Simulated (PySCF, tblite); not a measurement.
**C₄H₁₄Ge₂Si: geometry, infrared bands and NMR shifts**

What infrared bands and NMR shifts should C₄H₁₄Ge₂Si (`[GeH3][GeH2][SiH2]C1CCC1`) show?

Programs: tblite 0.8.0 and PySCF 2.14.0, with density-fitted response routines of our own. Each step states its level of theory. These are calculated values for one molecule in the gas phase, unless marked as measured. Atoms count from 0, in the outputs and in this text.

## (1) Starting geometry

21 atoms, charge 0, multiplicity 1; geometry from: force field or distance geometry start.

Bonds of the start (Å): Ge0–Ge1 2.39, Ge1–Si2 2.30, Si2–C3 1.90, C3–C4 1.52, C4–C5 1.53, C5–C6 1.52, C6–C3 1.53, Ge0–H7 1.54, Ge0–H8 1.55, Ge0–H9 1.54, Ge1–H10 1.54, Ge1–H11 1.56, Si2–H12 1.48, Si2–H13 1.47, C3–H14 1.11, C4–H15 1.11, C4–H16 1.11, C5–H17 1.12, C5–H18 1.10, C6–H19 1.11, C6–H20 1.12.

## (2) Geometry optimisation with GFN2-xTB

What the job is given:

```
{"job": {"kind": "relax", "xc": "GFN2-xTB", "basis": "xTB"}, "charge": 0, "multiplicity": 1}
Ge     3.012800    -0.469500    -0.632800
Ge     2.218400     0.913900     1.153200
Si    -0.003700     0.466000     1.556300
C     -0.996900     0.796200    -0.030000
C     -0.833800    -0.298600    -1.073900
C     -2.318200    -0.632000    -0.968200
C     -2.476900     0.447400     0.095600
H      2.740100    -1.949300    -0.285600
H      2.251700    -0.094800    -1.929900
H      4.520300    -0.243100    -0.828300
H      2.391400     2.399400     0.777900
H      3.035800     0.599300     2.445900
H     -0.507200     1.356300     2.629700
H     -0.173100    -0.933500     1.960900
H     -0.835800     1.817800    -0.429800
H     -0.573300     0.122800    -2.065200
H     -0.185900    -1.146100    -0.772100
H     -2.490500    -1.660500    -0.568200
H     -2.877900    -0.398700    -1.890000
H     -3.128200     1.277500    -0.233400
H     -2.778400     0.025400     1.087600
```

Launch:

```bash
> OMP_NUM_THREADS=1 python probes_run.py task.json out
```

The driver reads the jobs from task.json and runs them one after another.

Log:

```text
step      E/eV     max force
  0    -578.39188    1.029
  1    -578.49479    0.615
  2    -578.57890    0.611
  3    -578.64420    0.492
  4    -578.67887    0.365
  5    -578.69892    0.254
  6    -578.71225    0.304
  7    -578.72204    0.319
  8    -578.73026    0.207
  9    -578.73747    0.194
 10    -578.74341    0.211
 11    -578.74782    0.175
 12    -578.75095    0.163
 13    -578.75358    0.130
 14    -578.75594    0.115
 15    -578.75778    0.089
 16    -578.75900    0.074
 17    -578.75982    0.069
 18    -578.76052    0.075
 19    -578.76129    0.074
 20    -578.76209    0.088
 21    -578.76286    0.072
 22    -578.76355    0.085
 23    -578.76424    0.090
 24    -578.76500    0.067
 25    -578.76590    0.088
 26    -578.76696    0.097
 27    -578.76808    0.081
 28    -578.76909    0.065
 29    -578.76989    0.074
 30    -578.77051    0.068
 31    -578.77106    0.068
 32    -578.77163    0.053
 33    -578.77228    0.062
 34    -578.77301    0.073
 35    -578.77378    0.082
 36    -578.77445    0.068
 37    -578.77500    0.053
 38    -578.77551    0.053
 39    -578.77603    0.066
 40    -578.77656    0.067
 41    -578.77700    0.044
 42    -578.77732    0.043
 43    -578.77757    0.038
 44    -578.77783    0.052
 45    -578.77811    0.050
 46    -578.77839    0.042
 47    -578.77867    0.043
 48    -578.77896    0.043
 49    -578.77923    0.042
 50    -578.77947    0.036
 51    -578.77965    0.036
 52    -578.77984    0.035
 53    -578.78007    0.043
 54    -578.78031    0.036
 55    -578.78048    0.023
 56    -578.78058    0.023
 57    -578.78064    0.022
 58    -578.78073    0.020
 59    -578.78085    0.030
 60    -578.78101    0.030
 61    -578.78119    0.034
 62    -578.78140    0.037
 63    -578.78162    0.033
 64    -578.78187    0.038
 65    -578.78210    0.029
 66    -578.78231    0.035
 67    -578.78255    0.039
 68    -578.78287    0.046
 69    -578.78331    0.055
 70    -578.78386    0.047
 71    -578.78446    0.061
 72    -578.78508    0.059
 73    -578.78577    0.086
 74    -578.78648    0.090
 75    -578.78709    0.059
 76    -578.78755    0.049
 77    -578.78788    0.069
 78    -578.78827    0.088
 79    -578.78879    0.059
 80    -578.78972    0.037
 81    -578.78994    0.036
 82    -578.79026    0.035
 83    -578.79049    0.034
 84    -578.79079    0.035
 85    -578.79106    0.041
 86    -578.79135    0.041
 87    -578.79170    0.053
 88    -578.79209    0.047
 89    -578.79253    0.035
 90    -578.79273    0.029
 91    -578.79294    0.032
 92    -578.79318    0.036
 93    -578.79350    0.045
 94    -578.79381    0.038
 95    -578.79399    0.034
 96    -578.79407    0.014
 97    -578.79413    0.022
 98    -578.79419    0.020
 99    -578.79430    0.012
100    -578.79436    0.014
101    -578.79441    0.016
102    -578.79444    0.014
103    -578.79447    0.012
104    -578.79453    0.017
105    -578.79461    0.019
106    -578.79468    0.016
107    -578.79472    0.017
108    -578.79476    0.016
109    -578.79482    0.017
110    -578.79491    0.024
111    -578.79505    0.028
112    -578.79519    0.026
113    -578.79528    0.018
114    -578.79533    0.015
115    -578.79536    0.012
116    -578.79541    0.017
117    -578.79548    0.022
118    -578.79555    0.019
119    -578.79560    0.011
120    -578.79563    0.011
121    -578.79566    0.012
122    -578.79569    0.014
123    -578.79574    0.016
124    -578.79579    0.013
125    -578.79583    0.015
126    -578.79588    0.017
127    -578.79594    0.017
128    -578.79602    0.021
129    -578.79611    0.023
130    -578.79616    0.013
131    -578.79619    0.009
```

The steps of the relaxation: (not every step is listed)

```tsv
step	energy from step 0 (eV)	largest force (eV/Å)
0	0.0000	1.0286
1	-0.1029	0.6151
2	-0.1870	0.6110
3	-0.2523	0.4922
4	-0.2870	0.3648
5	-0.3070	0.2539
6	-0.3204	0.3043
7	-0.3302	0.3190
8	-0.3384	0.2071
19	-0.3694	0.0738
30	-0.3786	0.0681
41	-0.3851	0.0439
52	-0.3880	0.0349
63	-0.3897	0.0330
74	-0.3946	0.0903
85	-0.3992	0.0409
96	-0.4022	0.0140
107	-0.4028	0.0171
118	-0.4037	0.0190
126	-0.4040	0.0166
127	-0.4041	0.0171
128	-0.4041	0.0210
129	-0.4042	0.0230
130	-0.4043	0.0131
131	-0.4043	0.0095
```

Close pairs (by a distance rule), those that changed most:

```tsv
bond	before (Å)	after (Å)	change (Å)
Ge1–Si2	2.302	2.351	+0.048
Ge1–H11	1.561	1.515	-0.047
Ge0–H8	1.550	1.504	-0.046
Ge0–H7	1.544	1.505	-0.039
Ge0–H9	1.537	1.503	-0.034
C6–H20	1.119	1.088	-0.031
C5–H17	1.117	1.088	-0.029
Ge1–H10	1.542	1.515	-0.027
```

The next job starts from the end point, and lists it.

## (3) Vibrational analysis with GFN2-xTB

What the job is given:

```
{"job": {"kind": "ir", "xc": "GFN2-xTB", "basis": "xTB"}, "charge": 0, "multiplicity": 1}
Ge     3.089670    -0.488390    -0.681710
Ge     2.155065     0.746533     1.131748
Si    -0.139498     0.557295     1.605554
C     -1.115113     0.914121     0.016385
C     -0.841613    -0.096208    -1.112913
C     -2.187895    -0.764713    -0.813014
C     -2.579905     0.442444     0.047451
H      2.720392    -1.947366    -0.666123
H      2.637169    -0.022643    -2.037994
H      4.589627    -0.487549    -0.769402
H      2.588240     2.182924     0.924350
H      2.984516     0.397927     2.350088
H     -0.561894     1.483369     2.662811
H     -0.434189    -0.807833     2.063506
H     -0.990671     1.957929    -0.282447
H     -0.811374     0.363734    -2.099917
H      0.042478    -0.730308    -1.000958
H     -2.081211    -1.675797    -0.227706
H     -2.823044    -0.970025    -1.672711
H     -3.256564     1.124187    -0.466082
H     -2.993107     0.216264     1.028613
```

Log:

```text
mode    cm-1     km/mol
  1      15.1      0.05
  2      47.3      0.15
  3      57.6      0.66
  4      89.0      1.24
  5      96.6      0.28
  6     115.7      0.07
  7     223.4      1.81
  8     240.5     21.78
  9     257.8      2.34
 10     269.2      6.14
 11     371.7     10.23
 12     382.3     30.54
 13     385.4      7.39
 14     433.7     31.45
 15     549.3      8.06
 16     590.1    931.22
 17     615.2     36.26
 18     667.2     22.83
 19     688.5    168.03
 20     715.6     56.98
 21     783.0    175.29
 22     806.9    567.38
 23     820.4      0.90
 24     849.1      3.29
 25     877.1    115.53
 26     879.8    156.17
 27     887.6    208.86
 28     998.2      3.52
 29    1000.9      4.98
 30    1039.8      2.64
 31    1044.1      3.95
 32    1057.9      7.77
 33    1103.6      6.22
 34    1173.5      0.27
 35    1186.4      1.97
 36    1217.9      1.31
 37    1246.9      0.05
 38    1252.9      2.70
 39    1264.1      0.32
 40    1264.6      0.49
 41    1474.7      0.05
 42    1481.5      0.50
 43    1498.4      1.72
 44    1846.8    306.64
 45    1895.8    329.27
 46    1915.6    460.66
 47    1988.6    614.19
 48    1995.7    639.31
 49    2195.2    317.01
 50    2212.2    307.98
 51    2926.6     67.69
 52    2934.1     42.70
 53    2986.9     15.21
 54    2994.2     13.39
 55    3005.4     52.63
 56    3010.3     89.51
 57    3016.6     53.18
```

Which atoms move in the most intense modes:

```tsv
cm⁻¹	km/mol	atoms
590	931.2	H10 44 %, H11 23 %, H12 11 %
807	567.4	H8 27 %, H7 27 %, H9 27 %
1896	329.3	H7 35 %, H8 29 %, H9 29 %
1916	460.7	H11 49 %, H10 48 %
1989	614.2	H7 59 %, H8 28 %, H9 11 %
1996	639.3	H9 58 %, H8 38 %
2195	317.0	H13 96 %
2212	308.0	H12 96 %
```

## (4) Nuclear shieldings: PBE0/pcSseg-1

The job, as its differences from that of step 3:

```diff
@@ -1,2 +1,2 @@
-{"job": {"kind": "ir", "xc": "GFN2-xTB", "basis": "xTB"}, "charge": 0, "multiplicity": 1}
+{"job": {"kind": "nmr", "xc": "PBE0", "basis": "pcSseg-1"}, "charge": 0, "multiplicity": 1}
 Ge     3.089670    -0.488390    -0.681710
```

With the program's defaults for keys left out, this is: GIAO PBE0/pcSseg-1 NMR shielding, non-relativistic, gas phase.

Log:

```text
coarse grid: 76576 points
cycle   1  E = -4602.9107223294  dE = -7.908e-01  |g| = 1.196e+00  |ddm| = 4.273e+00
cycle   2  E = -4602.8712007849  dE =  3.952e-02  |g| = 1.178e+00  |ddm| = 1.178e+00
cycle   3  E = -4603.0040606764  dE = -1.329e-01  |g| = 1.367e-01  |ddm| = 8.213e-01
cycle   4  E = -4603.0073235593  dE = -3.263e-03  |g| = 4.860e-02  |ddm| = 1.677e-01
cycle   5  E = -4603.0078556291  dE = -5.321e-04  |g| = 7.321e-03  |ddm| = 4.907e-02
cycle   6  E = -4603.0078667790  dE = -1.115e-05  |g| = 1.519e-03  |ddm| = 9.252e-03
cycle   7  E = -4603.0078675096  dE = -7.306e-07  |g| = 4.428e-04  |ddm| = 2.594e-03
final grid: 158048 points
cycle   8  E = -4603.0078619847  dE = -5.898e-08  |g| = 5.132e-04  |ddm| = 2.347e-03
cycle   9  E = -4603.0078619488  dE =  3.596e-08  |g| = 6.470e-04  |ddm| = 1.089e-03
cycle  10  E = -4603.0078620509  dE = -1.021e-07  |g| = 3.349e-05  |ddm| = 5.973e-04
cycle  11  E = -4603.0078620511  dE = -2.519e-10  |g| = 8.170e-06  |ddm| = 4.244e-05
converged SCF energy = -4603.0078620511

GIAO shielding tensors (ppm)
atom      isotropic    diamagn.    paramagn.     s11        s22        s33       span
  0 Ge    1671.969    2756.501   -1084.532   1624.391   1669.190   1722.325     97.934
  1 Ge    1733.438    2756.760   -1023.322   1718.034   1725.373   1756.906     38.872
  2 Si     404.337     880.438    -476.101    361.450    391.785    459.777     98.326
  3 C      170.409     251.924     -81.515    153.376    172.081    185.772     32.396
  4 C      160.970     246.765     -85.796    145.852    160.067    176.990     31.137
  5 C      166.934     251.126     -84.193    151.463    165.713    183.626     32.163
  6 C      161.156     251.887     -90.732    147.113    157.527    178.827     31.714
  7 H       28.420      29.446      -1.026     21.370     23.715     40.174     18.804
  8 H       28.505      29.799      -1.294     21.083     24.218     40.215     19.132
  9 H       28.275      28.811      -0.536     20.994     22.083     41.749     20.755
 10 H       28.577      29.854      -1.276     21.604     22.847     41.282     19.678
 11 H       28.546      29.432      -0.886     21.160     22.866     41.612     20.452
 12 H       27.491      29.063      -1.572     23.134     25.579     33.761     10.627
 13 H       27.518      29.507      -1.989     24.090     26.216     32.247      8.157
 14 H       29.783      32.506      -2.722     25.463     29.419     34.468      9.005
 15 H       29.209      31.773      -2.564     25.403     28.306     33.918      8.515
 16 H       30.057      32.900      -2.843     23.881     28.971     37.318     13.437
 17 H       29.410      30.898      -1.488     26.168     27.867     34.194      8.025
 18 H       29.703      29.603       0.099     25.958     26.190     36.961     11.003
 19 H       29.106      30.236      -1.129     25.893     26.316     35.110      9.216
 20 H       29.928      30.077      -0.149     25.597     28.054     36.135     10.538
```

Wall time 70 s (1 thread of Arm Neoverse V1, shared host); peak memory 1.2 GiB.

The references, computed at this level on geometries of the same kind, shield at (ppm): 1H TMS 31.72, 13C TMS 186.9, 29Si TMS 349.2, 73Ge GeMe4 1331. Their shielding less the atom's gives the shift. The references are single molecules in the gas phase. Atoms listed in one row are averaged.

```tsv
atoms	environment	σ (ppm)	δ (ppm)
C4, C6	sp3 CH2 in a ring	161.1	25.9
C5	sp3 CH2 in a ring	166.9	20.0
C3	sp3 CH bonded to Si	170.4	16.5
H12, H13	hydrogen on a silicon bonded to C, Ge	27.50	4.21
H7, H8, H9	hydrogen on a germanium bonded to Ge	28.40	3.32
H10, H11	hydrogen on a germanium bonded to Ge, Si	28.56	3.16
H15, H19	hydrogen on an sp3 CH2 in a ring	29.16	2.56
H17	hydrogen on an sp3 CH2 in a ring	29.41	2.31
H18	hydrogen on an sp3 CH2 in a ring	29.70	2.01
H14	hydrogen on an sp3 CH bonded to Si	29.78	1.93
H16, H20	hydrogen on an sp3 CH2 in a ring	29.99	1.72
Ge0	germanium bonded to Ge, 3 H	1672	-341
Ge1	germanium bonded to Ge, Si, 2 H	1733	-402
Si2	silicon bonded to C, Ge, 2 H	404.3	-55.2
```

The run also stored atomic charges by several schemes (e):

```tsv
atoms	Mulliken	IAO	Hirshfeld	ESP fit
Ge0	-0.02	0.21	0.19	0.14
Ge1	-0.27	0.06	0.14	-0.02
Si2	0.55	0.49	0.25	0.20
C3	-0.55	-0.37	-0.11	0.05
C4, C6	-0.18	-0.25	-0.07	-0.15
C5	-0.22	-0.26	-0.07	0.00
```

Mayer bond orders: Ge0–Ge1 0.91, Ge1–Si2 0.88, Si2–C3 0.87, C3–C4 1.01, C4–C5 1.04, C5–C6 1.04, C6–C3 1.01.

Ring of atoms C3, C4, C5, C6: NICS(0) 0.7, NICS(1) 0.1, NICS(1)zz 4.5 ppm (means of both faces).

## (5) Results

| quantity | value |
| --- | --- |
| strongest single infrared mode (GFN2-xTB) | 590 cm⁻¹, 931 km/mol |
| zero-point energy (GFN2-xTB) | 95.7 kcal/mol |
| 13C shifts against TMS (PBE0/pcSseg-1, means over atoms taken as alike) | 25.9, 20.0, 16.5 ppm |
| 1H shifts against TMS (PBE0/pcSseg-1, means over atoms taken as alike) | 4.21, 3.32, 3.16, 2.56, 2.31, 2.01, 1.93, 1.72 ppm |
| 73Ge shifts against GeMe4 (PBE0/pcSseg-1) | -341, -402 ppm |
| 29Si shifts against TMS (PBE0/pcSseg-1) | -55.2 ppm |

What this shows: Relaxing lowered the energy by 0.404 eV in 131 steps; the close pair that moved most is Ge1–Si2, from 2.302 to 2.351 Å. No mode is imaginary among the 57: a minimum at this level. The strongest single mode, at 590 cm⁻¹, is carried by H10, H11, H12. Unscaled tight-binding wavenumbers are off by several per cent, some by more. Its intensities can rank the bands wrongly. Spin-orbit coupling is left out, which matters for shieldings and couplings at and beside the heavy atoms.
